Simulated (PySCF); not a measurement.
# CH9NSi3: core binding energies at several levels of theory

Aim: compute the core binding energies of CH9NSi3 (`[SiH3][Si@H]1CN[SiH2]1`) at several levels, and see how far they spread and what each costs.

The runs use PySCF 2.14.0, with density-fitted response routines of our own; the level of theory stands in each step. All values are computed, except where a source is named. Atoms count from 0, in the outputs and in this text.

### Step 1. Starting geometry

14 atoms, charge 0, multiplicity 1; geometry from: GFN2-xTB. The atoms were then displaced at random by about 0.01 Å, so the start is not that level's minimum.

Bonds of the start (Å): Si0–Si1 2.33, Si1–C2 1.94, C2–N3 1.41, N3–Si4 1.71, Si4–Si1 2.33, Si0–H5 1.43, Si0–H6 1.46, Si0–H7 1.49, Si1–H8 1.46, C2–H9 1.09, C2–H10 1.12, N3–H11 1.04, Si4–H12 1.48, Si4–H13 1.49.

### Step 2. Optimising the geometry at PBE0-D3(BJ)/def2-SVP

Job settings and geometry (Å):

```
{"job": {"xc": "PBE0", "basis": "def2-SVP", "d3": "d3bj", "grid": 1, "shake": 0.01, "kind": "geom"}, "charge": 0, "multiplicity": 1}
Si     2.375220     0.597980     0.844200
Si     0.530760    -0.189610    -0.336990
C     -0.720600    -1.207450     0.742550
N     -1.837720    -0.376080     0.506880
Si    -1.532790     0.860960    -0.629240
H      2.911470    -0.286150     1.838220
H      3.457370     0.935850    -0.083700
H      2.065900     1.871960     1.550920
H      0.963800    -1.057740    -1.428730
H     -0.861830    -2.239310     0.428480
H     -0.471330    -1.251040     1.829380
H     -2.735820    -0.660740     0.935740
H     -2.337680     0.781500    -1.873770
H     -1.813910     2.204790    -0.051690
```

On the command line:

```sh
> OMP_NUM_THREADS=1 python probes_run.py task.json out
```

One launch serves the whole session: the jobs run in the order shown.

Standard output:

```text
step   0  E = -965.91192742  max force = 0.048131
step   1  E = -965.92169222  max force = 0.003738
step   2  E = -965.92188529  max force = 0.001800
step   3  E = -965.92200700  max force = 0.000698
step   4  E = -965.92206951  max force = 0.001149
step   5  E = -965.92217340  max force = 0.001578
step   6  E = -965.92228090  max force = 0.001451
step   7  E = -965.92243750  max force = 0.002156
step   8  E = -965.92257446  max force = 0.001619
step   9  E = -965.92266342  max force = 0.000982
step  10  E = -965.92268467  max force = 0.000599
step  11  E = -965.92269761  max force = 0.000522
step  12  E = -965.92270691  max force = 0.000466
step  13  E = -965.92271375  max force = 0.000358
optimisation converged
```

Run time: 97 s. Hardware: 1 thread of Arm Neoverse V1, shared host; peak memory 0.49 GiB.

The steps of the relaxation:

```
step  energy from step 0 (eV)  largest force component (eV/Å)
   0                   0.0000                          2.4750
   1                  -0.2657                          0.1922
   2                  -0.2710                          0.0926
   3                  -0.2743                          0.0359
   4                  -0.2760                          0.0591
   5                  -0.2788                          0.0811
   6                  -0.2817                          0.0746
   7                  -0.2860                          0.1109
   8                  -0.2897                          0.0833
   9                  -0.2921                          0.0505
  10                  -0.2927                          0.0308
  11                  -0.2931                          0.0268
  12                  -0.2933                          0.0240
  13                  -0.2935                          0.0184
```

Distances of close pairs at the start and the end, largest changes first:

```
   bond  before (Å)  after (Å)  change (Å)
 Si0–H5       1.434      1.497      +0.063
  C2–N3       1.412      1.459      +0.046
 Si1–H8       1.461      1.496      +0.036
 N3–Si4       1.707      1.743      +0.036
 Si0–H6       1.465      1.496      +0.031
 N3–H11       1.035      1.014      -0.021
  C2–H9       1.088      1.107      +0.019
Si4–H12       1.484      1.501      +0.017
```

The end geometry stands in the next job.

```
                         at the end point                value
  point group (found at 0.08 Å tolerance)                   C1
rotational constants (GHz, main isotopes)  4.181, 1.420, 1.257
                        dipole moment (D)                 1.04
```

### Step 3. Core holes by ΔSCF: SCAN, X2C

Job settings and geometry (Å):

```
{"job": {"kind": "xps"}, "charge": 0, "multiplicity": 1}
Si     2.282048     0.661900     0.772005
Si     0.529481    -0.419569    -0.333778
C     -0.760604    -1.212485     0.874831
N     -1.859653    -0.292671     0.602836
Si    -1.427922     0.806613    -0.678945
H      3.222351    -0.320896     1.397985
H      3.061927     1.521342    -0.171989
H      1.710960     1.525211     1.852144
H      1.035462    -1.336760    -1.402495
H     -0.979201    -2.264791     0.609041
H     -0.429877    -1.201949     1.930698
H     -2.727324    -0.404460     1.115581
H     -2.185064     0.661764    -1.967172
H     -1.477415     2.264331    -0.327675
```

Level: delta-SCF UKS SCAN, pcX-2 on the ionised atom, pcseg-1 elsewhere, spin-free X2C.

Standard output:

```text
ground state, core basis on atom 0 (Si), 169 functions
  cycle   1  E = -968.38059047  |g| = 4.52e-01
  cycle   2  E = -968.24823190  |g| = 8.31e-01
  cycle   3  E = -968.42936076  |g| = 7.69e-02
  cycle   4  E = -968.43098411  |g| = 3.20e-02
  cycle   5  E = -968.43121309  |g| = 1.16e-02
  cycle   6  E = -968.43124671  |g| = 1.71e-03
  cycle   7  E = -968.43124915  |g| = 6.15e-04
  cycle   8  E = -968.43124838  |g| = 8.27e-05
  E(ground) = -968.49059379 Eh
hole in Si 1s of atom 0
  cycle   1  E = -899.50911822  |g| = 4.35e+00
  cycle   2  E = -897.21276783  |g| = 2.69e+00
  cycle   3  E = -884.82599938  |g| = 3.72e+00
  cycle   4  E = -900.33790792  |g| = 5.83e-01
  cycle   5  E = -900.55622048  |g| = 1.80e-01
  cycle   6  E = -900.57645449  |g| = 8.52e-02
  cycle   7  E = -900.58027595  |g| = 3.67e-02
  cycle   8  E = -900.58105642  |g| = 9.38e-03
  cycle   9  E = -900.58109770  |g| = 3.92e-03
  cycle  10  E = -900.58110785  |g| = 1.07e-03
  cycle  11  E = -900.58110822  |g| = 3.59e-04
  E(ion) = -900.64816690 Eh   <S^2> = 0.7526   hole on atom = 1.000   binding energy = 1846.086 eV
hole in Si 2p of atom 0
  cycle   1  E = -964.16673667  |g| = 1.23e+00
  cycle   2  E = -962.03020619  |g| = 1.79e+00
  cycle   3  E = -963.99952782  |g| = 9.10e-01
  cycle   4  E = -964.47631631  |g| = 1.60e-01
  cycle   5  E = -964.49342044  |g| = 1.28e-01
  cycle   6  E = -964.50248171  |g| = 2.99e-02
  cycle   7  E = -964.50298503  |g| = 9.60e-03
  cycle   8  E = -964.50303287  |g| = 4.07e-03
  cycle   9  E = -964.50304152  |g| = 1.16e-03
  cycle  10  E = -964.50304202  |g| = 3.45e-04
  E(ion) = -964.57375532 Eh   <S^2> = 0.7529   hole on atom = 1.002   binding energy = 106.583 eV
  2p3/2 = 106.382 eV   2p1/2 = 107.005 eV
ground state, core basis on atom 1 (Si), 169 functions
  cycle   1  E = -968.43253418  |g| = 2.86e-01
  cycle   2  E = -968.43262474  |g| = 2.75e-02
  cycle   3  E = -968.43262902  |g| = 2.00e-02
  cycle   4  E = -968.43272306  |g| = 5.92e-03
  cycle   5  E = -968.43273289  |g| = 1.21e-03
  cycle   6  E = -968.43273565  |g| = 2.42e-04
  E(ground) = -968.49200496 Eh
hole in Si 1s of atom 1
  cycle   1  E = -899.51442534  |g| = 4.35e+00
  cycle   2  E = -898.17554348  |g| = 2.55e+00
  cycle   3  E = -896.59851476  |g| = 2.03e+00
  cycle   4  E = -900.48988832  |g| = 3.92e-01
  cycle   5  E = -900.54344850  |g| = 3.03e-01
  cycle   6  E = -900.59719386  |g| = 7.84e-02
  cycle   7  E = -900.60022475  |g| = 2.64e-02
  cycle   8  E = -900.60064997  |g| = 6.80e-03
  cycle   9  E = -900.60067758  |g| = 1.16e-03
  cycle  10  E = -900.60067911  |g| = 7.13e-04
  cycle  11  E = -900.60067802  |g| = 3.06e-04
  E(ion) = -900.66741077 Eh   <S^2> = 0.7530   hole on atom = 1.000   binding energy = 1845.601 eV
hole in Si 2p of atom 1
  cycle   1  E = -964.17211503  |g| = 1.24e+00
  cycle   2  E = -963.84393986  |g| = 1.24e+00
  cycle   3  E = -964.45099424  |g| = 3.08e-01
  cycle   4  E = -964.50881121  |g| = 1.45e-01
  cycle   5  E = -964.51685958  |g| = 7.89e-02
  cycle   6  E = -964.52033286  |g| = 4.22e-03
  cycle   7  E = -964.52034392  |g| = 2.09e-03
  cycle   8  E = -964.52034634  |g| = 1.12e-03
  cycle   9  E = -964.52034663  |g| = 5.26e-04
  cycle  10  E = -964.52034727  |g| = 2.78e-04
  E(ion) = -964.59120220 Eh   <S^2> = 0.7538   hole on atom = 1.002   binding energy = 106.146 eV
  2p3/2 = 105.930 eV   2p1/2 = 106.552 eV
ground state, core basis on atom 2 (C), 158 functions
  cycle   1  E = -968.34136178  |g| = 5.94e-02
  cycle   2  E = -968.34131414  |g| = 2.44e-02
  cycle   3  E = -968.34138042  |g| = 2.03e-02
  cycle   4  E = -968.34151210  |g| = 2.87e-03
  cycle   5  E = -968.34151256  |g| = 5.38e-04
  cycle   6  E = -968.34151400  |g| = 5.19e-05
  E(ground) = -968.44212542 Eh
hole in C 1s of atom 2
  cycle   1  E = -957.07285820  |g| = 1.51e+00
  cycle   2  E = -956.14310096  |g| = 1.98e+00
  cycle   3  E = -957.60409456  |g| = 3.45e-01
  cycle   4  E = -957.65096638  |g| = 1.09e-01
  cycle   5  E = -957.65596295  |g| = 5.14e-02
  cycle   6  E = -957.65717150  |g| = 1.63e-02
  cycle   7  E = -957.65729436  |g| = 6.17e-03
  cycle   8  E = -957.65732425  |g| = 2.19e-03
  cycle   9  E = -957.65733042  |g| = 1.17e-03
  cycle  10  E = -957.65733046  |g| = 3.18e-04
  E(ion) = -957.75603325 Eh   <S^2> = 0.7730   hole on atom = 1.000   binding energy = 290.783 eV
ground state, core basis on atom 3 (N), 158 functions
  cycle   1  E = -968.35450841  |g| = 7.36e-02
  cycle   2  E = -968.35444093  |g| = 2.51e-02
  cycle   3  E = -968.35434509  |g| = 3.30e-02
  cycle   4  E = -968.35457489  |g| = 3.46e-03
  cycle   5  E = -968.35457986  |g| = 6.44e-04
  cycle   6  E = -968.35458012  |g| = 1.27e-04
  E(ground) = -968.45360950 Eh
hole in N 1s of atom 3
  cycle   1  E = -952.78388645  |g| = 1.87e+00
  cycle   2  E = -951.95737353  |g| = 2.17e+00
  cycle   3  E = -953.43921035  |g| = 4.13e-01
  cycle   4  E = -953.49570127  |g| = 1.27e-01
  cycle   5  E = -953.50388669  |g| = 5.27e-02
  cycle   6  E = -953.50550754  |g| = 1.06e-02
  cycle   7  E = -953.50556065  |g| = 3.89e-03
  cycle   8  E = -953.50557090  |g| = 1.12e-03
  cycle   9  E = -953.50557395  |g| = 4.00e-04
  E(ion) = -953.60226767 Eh   <S^2> = 0.7659   hole on atom = 1.000   binding energy = 404.126 eV
ground state, core basis on atom 4 (Si), 169 functions
  cycle   1  E = -968.43684070  |g| = 2.87e-01
  cycle   2  E = -968.43689569  |g| = 3.91e-02
  cycle   3  E = -968.43684880  |g| = 3.20e-02
  cycle   4  E = -968.43701953  |g| = 9.24e-03
  cycle   5  E = -968.43704009  |g| = 1.84e-03
  cycle   6  E = -968.43704212  |g| = 2.04e-04
  E(ground) = -968.49646976 Eh
hole in Si 1s of atom 4
  cycle   1  E = -899.50976536  |g| = 4.35e+00
  cycle   2  E = -898.91234421  |g| = 2.39e+00
  cycle   3  E = -899.58821550  |g| = 1.08e+00
  cycle   4  E = -900.49986298  |g| = 3.42e-01
  cycle   5  E = -900.57777502  |g| = 8.93e-02
  cycle   6  E = -900.58029059  |g| = 6.84e-02
  cycle   7  E = -900.58241204  |g| = 2.32e-02
  cycle   8  E = -900.58270388  |g| = 2.63e-03
  cycle   9  E = -900.58270897  |g| = 1.28e-03
  cycle  10  E = -900.58271161  |g| = 4.41e-04
  E(ion) = -900.64993608 Eh   <S^2> = 0.7524   hole on atom = 1.000   binding energy = 1846.198 eV
hole in Si 2p of atom 4
  cycle   1  E = -964.16883838  |g| = 1.24e+00
  cycle   2  E = -963.88680624  |g| = 1.21e+00
  cycle   3  E = -964.43613395  |g| = 3.18e-01
  cycle   4  E = -964.49388955  |g| = 1.59e-01
  cycle   5  E = -964.50368836  |g| = 7.91e-02
  cycle   6  E = -964.50727015  |g| = 7.89e-03
  cycle   7  E = -964.50730408  |g| = 3.91e-03
  cycle   8  E = -964.50731195  |g| = 1.60e-03
  cycle   9  E = -964.50731302  |g| = 3.79e-04
  E(ion) = -964.57819581 Eh   <S^2> = 0.7530   hole on atom = 1.002   binding energy = 106.622 eV
  2p3/2 = 106.380 eV   2p1/2 = 107.005 eV
```

It took 59 s on 1 thread of Arm Neoverse V1, shared host; peak memory 0.65 GiB.

The holes in one table. −ε is the ground-state orbital energy:

```
       hole  stands for                                         environment  ΔSCF (eV; 2p as the shell's mean)  −ε (eV)   ⟨S²⟩
Si1s on Si0         Si0                           silicon bonded to Si, 3 H                            1846.09   1793.3  0.753
Si2p on Si0         Si0                           silicon bonded to Si, 3 H                             106.59     96.1  0.753
Si1s on Si1         Si1  silicon bonded to C, 2 Si, H, in a 4-membered ring                            1845.60   1793.2  0.753
Si2p on Si1         Si1  silicon bonded to C, 2 Si, H, in a 4-membered ring                             106.14     96.0  0.754
  C1s on C2          C2                          sp3 CH2 bonded to N and Si                             290.78    274.3  0.773
  N1s on N3          N3   nitrogen bonded to C, Si, H, in a 4-membered ring                             404.13    385.6  0.766
Si1s on Si4         Si4  silicon bonded to N, Si, 2 H, in a 4-membered ring                            1846.20   1793.4  0.752
Si2p on Si4         Si4  silicon bonded to N, Si, 2 H, in a 4-membered ring                             106.59     96.2  0.753
```

With the spin-orbit splitting: Si0 2p3/2 106.38, 2p1/2 107.00 eV; Si1 2p3/2 105.93, 2p1/2 106.55 eV; Si4 2p3/2 106.38, 2p1/2 107.00 eV. The table gives each 2p level as the mean over the whole 2p shell (two parts 2p3/2, one part 2p1/2), which differs a little from the single hole in the log.

### Step 4. Core holes by ΔSCF: B3LYP, X2C

Settings changed since step 3:

```diff
@@ -1,2 +1,2 @@
-{"job": {"kind": "xps"}, "charge": 0, "multiplicity": 1}
+{"job": {"kind": "xps", "xc": "B3LYP"}, "charge": 0, "multiplicity": 1}
 Si     2.282048     0.661900     0.772005
```

Level: delta-SCF UKS B3LYP, pcX-2 on the ionised atom, pcseg-1 elsewhere, spin-free X2C.

Standard output:

```text
ground state, core basis on atom 0 (Si), 169 functions
  cycle   1  E = -968.49234341  |g| = 3.82e-01
  cycle   2  E = -968.43385376  |g| = 6.23e-01
  cycle   3  E = -968.52705996  |g| = 4.92e-02
  cycle   4  E = -968.52763151  |g| = 1.83e-02
  cycle   5  E = -968.52770307  |g| = 6.70e-03
  cycle   6  E = -968.52771547  |g| = 7.72e-04
  cycle   7  E = -968.52771614  |g| = 2.46e-04
  E(ground) = -968.52760768 Eh
hole in Si 1s of atom 0
  cycle   1  E = -899.64440936  |g| = 4.39e+00
  cycle   2  E = -898.02473598  |g| = 2.51e+00
  cycle   3  E = -890.87793055  |g| = 2.75e+00
  cycle   4  E = -900.68778963  |g| = 2.83e-01
  cycle   5  E = -900.72256494  |g| = 1.34e-01
  cycle   6  E = -900.73541216  |g| = 2.79e-02
  cycle   7  E = -900.73596294  |g| = 9.80e-03
  cycle   8  E = -900.73600448  |g| = 4.42e-03
  cycle   9  E = -900.73601454  |g| = 1.14e-03
  cycle  10  E = -900.73601562  |g| = 2.40e-04
  E(ion) = -900.73591924 Eh   <S^2> = 0.7519   hole on atom = 1.000   binding energy = 1844.706 eV
hole in Si 2p of atom 0
  cycle   1  E = -964.27209594  |g| = 1.22e+00
  cycle   2  E = -963.60447840  |g| = 1.41e+00
  cycle   3  E = -964.43915772  |g| = 5.42e-01
  cycle   4  E = -964.60004335  |g| = 1.63e-01
  cycle   5  E = -964.60974532  |g| = 7.25e-02
  cycle   6  E = -964.61291799  |g| = 1.54e-02
  cycle   7  E = -964.61304065  |g| = 4.82e-03
  cycle   8  E = -964.61305340  |g| = 1.85e-03
  cycle   9  E = -964.61305560  |g| = 4.25e-04
  E(ion) = -964.61293829 Eh   <S^2> = 0.7528   hole on atom = 1.002   binding energy = 106.524 eV
  2p3/2 = 106.316 eV   2p1/2 = 106.934 eV
ground state, core basis on atom 1 (Si), 169 functions
  cycle   1  E = -968.52804843  |g| = 1.61e-01
  cycle   2  E = -968.52811622  |g| = 2.91e-02
  cycle   3  E = -968.52814322  |g| = 1.87e-02
  cycle   4  E = -968.52821324  |g| = 3.60e-03
  cycle   5  E = -968.52821897  |g| = 8.65e-04
  cycle   6  E = -968.52821838  |g| = 9.83e-05
  E(ground) = -968.52807171 Eh
hole in Si 1s of atom 1
  cycle   1  E = -899.64946703  |g| = 4.39e+00
  cycle   2  E = -899.81523225  |g| = 2.11e+00
  cycle   3  E = -900.42647024  |g| = 7.16e-01
  cycle   4  E = -900.70651688  |g| = 2.80e-01
  cycle   5  E = -900.75131062  |g| = 1.02e-01
  cycle   6  E = -900.75608892  |g| = 2.28e-02
  cycle   7  E = -900.75632114  |g| = 4.36e-03
  cycle   8  E = -900.75633069  |g| = 1.26e-03
  cycle   9  E = -900.75633177  |g| = 2.67e-04
  E(ion) = -900.75618422 Eh   <S^2> = 0.7521   hole on atom = 1.000   binding energy = 1844.167 eV
hole in Si 2p of atom 1
  cycle   1  E = -964.27661549  |g| = 1.23e+00
  cycle   2  E = -964.15922976  |g| = 1.11e+00
  cycle   3  E = -964.60312070  |g| = 1.96e-01
  cycle   4  E = -964.62583284  |g| = 9.40e-02
  cycle   5  E = -964.62952616  |g| = 4.71e-02
  cycle   6  E = -964.63066730  |g| = 2.64e-03
  cycle   7  E = -964.63066907  |g| = 1.76e-03
  cycle   8  E = -964.63067106  |g| = 4.24e-04
  E(ion) = -964.63052537 Eh   <S^2> = 0.7538   hole on atom = 1.002   binding energy = 106.058 eV
  2p3/2 = 105.839 eV   2p1/2 = 106.457 eV
ground state, core basis on atom 2 (C), 158 functions
  cycle   1  E = -968.46474570  |g| = 4.34e-02
  cycle   2  E = -968.46469035  |g| = 2.26e-02
  cycle   3  E = -968.46475215  |g| = 1.70e-02
  cycle   4  E = -968.46482722  |g| = 2.18e-03
  cycle   5  E = -968.46482856  |g| = 4.06e-04
  E(ground) = -968.46487729 Eh
hole in C 1s of atom 2
  cycle   1  E = -957.20166693  |g| = 1.52e+00
  cycle   2  E = -956.48424752  |g| = 1.89e+00
  cycle   3  E = -957.74520506  |g| = 2.80e-01
  cycle   4  E = -957.77546026  |g| = 9.03e-02
  cycle   5  E = -957.77843598  |g| = 4.17e-02
  cycle   6  E = -957.77920480  |g| = 5.88e-03
  cycle   7  E = -957.77922666  |g| = 1.87e-03
  cycle   8  E = -957.77922990  |g| = 7.72e-04
  cycle   9  E = -957.77922963  |g| = 2.27e-04
  E(ion) = -957.77926109 Eh   <S^2> = 0.7613   hole on atom = 1.000   binding energy = 290.770 eV
ground state, core basis on atom 3 (N), 158 functions
  cycle   1  E = -968.47685095  |g| = 5.43e-02
  cycle   2  E = -968.47673112  |g| = 3.19e-02
  cycle   3  E = -968.47678412  |g| = 2.75e-02
  cycle   4  E = -968.47693638  |g| = 2.51e-03
  cycle   5  E = -968.47693895  |g| = 3.34e-04
  E(ground) = -968.47676954 Eh
hole in N 1s of atom 3
  cycle   1  E = -952.91696676  |g| = 1.88e+00
  cycle   2  E = -952.27206751  |g| = 2.10e+00
  cycle   3  E = -953.59261453  |g| = 3.19e-01
  cycle   4  E = -953.62738706  |g| = 7.20e-02
  cycle   5  E = -953.62975525  |g| = 2.34e-02
  cycle   6  E = -953.63006850  |g| = 4.88e-03
  cycle   7  E = -953.63007991  |g| = 1.67e-03
  cycle   8  E = -953.63008213  |g| = 4.94e-04
  E(ion) = -953.63004021 Eh   <S^2> = 0.7591   hole on atom = 1.000   binding energy = 404.000 eV
ground state, core basis on atom 4 (Si), 169 functions
  cycle   1  E = -968.53313375  |g| = 1.65e-01
  cycle   2  E = -968.53315521  |g| = 4.40e-02
  cycle   3  E = -968.53314097  |g| = 3.62e-02
  cycle   4  E = -968.53338294  |g| = 1.10e-02
  cycle   5  E = -968.53341044  |g| = 1.27e-03
  cycle   6  E = -968.53340933  |g| = 7.18e-05
  E(ground) = -968.53340355 Eh
hole in Si 1s of atom 4
  cycle   1  E = -899.64453479  |g| = 4.39e+00
  cycle   2  E = -899.85541182  |g| = 2.08e+00
  cycle   3  E = -900.44049703  |g| = 7.05e-01
  cycle   4  E = -900.68065362  |g| = 3.25e-01
  cycle   5  E = -900.72769216  |g| = 1.37e-01
  cycle   6  E = -900.73689583  |g| = 1.62e-02
  cycle   7  E = -900.73702671  |g| = 4.64e-03
  cycle   8  E = -900.73703928  |g| = 1.49e-03
  cycle   9  E = -900.73703981  |g| = 3.27e-04
  E(ion) = -900.73701228 Eh   <S^2> = 0.7519   hole on atom = 1.000   binding energy = 1844.834 eV
hole in Si 2p of atom 4
  cycle   1  E = -964.27406661  |g| = 1.23e+00
  cycle   2  E = -964.20030562  |g| = 1.07e+00
  cycle   3  E = -964.58584750  |g| = 2.26e-01
  cycle   4  E = -964.61001650  |g| = 1.21e-01
  cycle   5  E = -964.61596940  |g| = 4.47e-02
  cycle   6  E = -964.61706564  |g| = 4.16e-03
  cycle   7  E = -964.61707501  |g| = 1.62e-03
  cycle   8  E = -964.61707713  |g| = 5.65e-04
  cycle   9  E = -964.61707724  |g| = 1.35e-04
  E(ion) = -964.61708060 Eh   <S^2> = 0.7534   hole on atom = 1.002   binding energy = 106.569 eV
  2p3/2 = 106.326 eV   2p1/2 = 106.946 eV
```

Wall time 76 s (1 thread of Arm Neoverse V1, shared host); peak memory 0.67 GiB.

Binding energies by hole, beside the orbital energy of the ground state; the difference holds orbital relaxation and, for a density functional, its self-interaction error:

```
       hole  stands for                                         environment  ΔSCF (eV; 2p as the shell's mean)  −ε (eV)   ⟨S²⟩
Si1s on Si0         Si0                           silicon bonded to Si, 3 H                            1844.71   1802.8  0.752
Si2p on Si0         Si0                           silicon bonded to Si, 3 H                             106.52     98.7  0.753
Si1s on Si1         Si1  silicon bonded to C, 2 Si, H, in a 4-membered ring                            1844.17   1802.7  0.752
Si2p on Si1         Si1  silicon bonded to C, 2 Si, H, in a 4-membered ring                             106.04     98.6  0.754
  C1s on C2          C2                          sp3 CH2 bonded to N and Si                             290.77    277.6  0.761
  N1s on N3          N3   nitrogen bonded to C, Si, H, in a 4-membered ring                             404.00    389.3  0.759
Si1s on Si4         Si4  silicon bonded to N, Si, 2 H, in a 4-membered ring                            1844.83   1802.9  0.752
Si2p on Si4         Si4  silicon bonded to N, Si, 2 H, in a 4-membered ring                             106.53     98.8  0.753
```

With the spin-orbit splitting: Si0 2p3/2 106.32, 2p1/2 106.93 eV; Si1 2p3/2 105.84, 2p1/2 106.46 eV; Si4 2p3/2 106.33, 2p1/2 106.95 eV. The table gives each 2p level as the mean over the whole 2p shell (two parts 2p3/2, one part 2p1/2), which differs a little from the single hole in the log.

(Continued in part 2 of 4.)
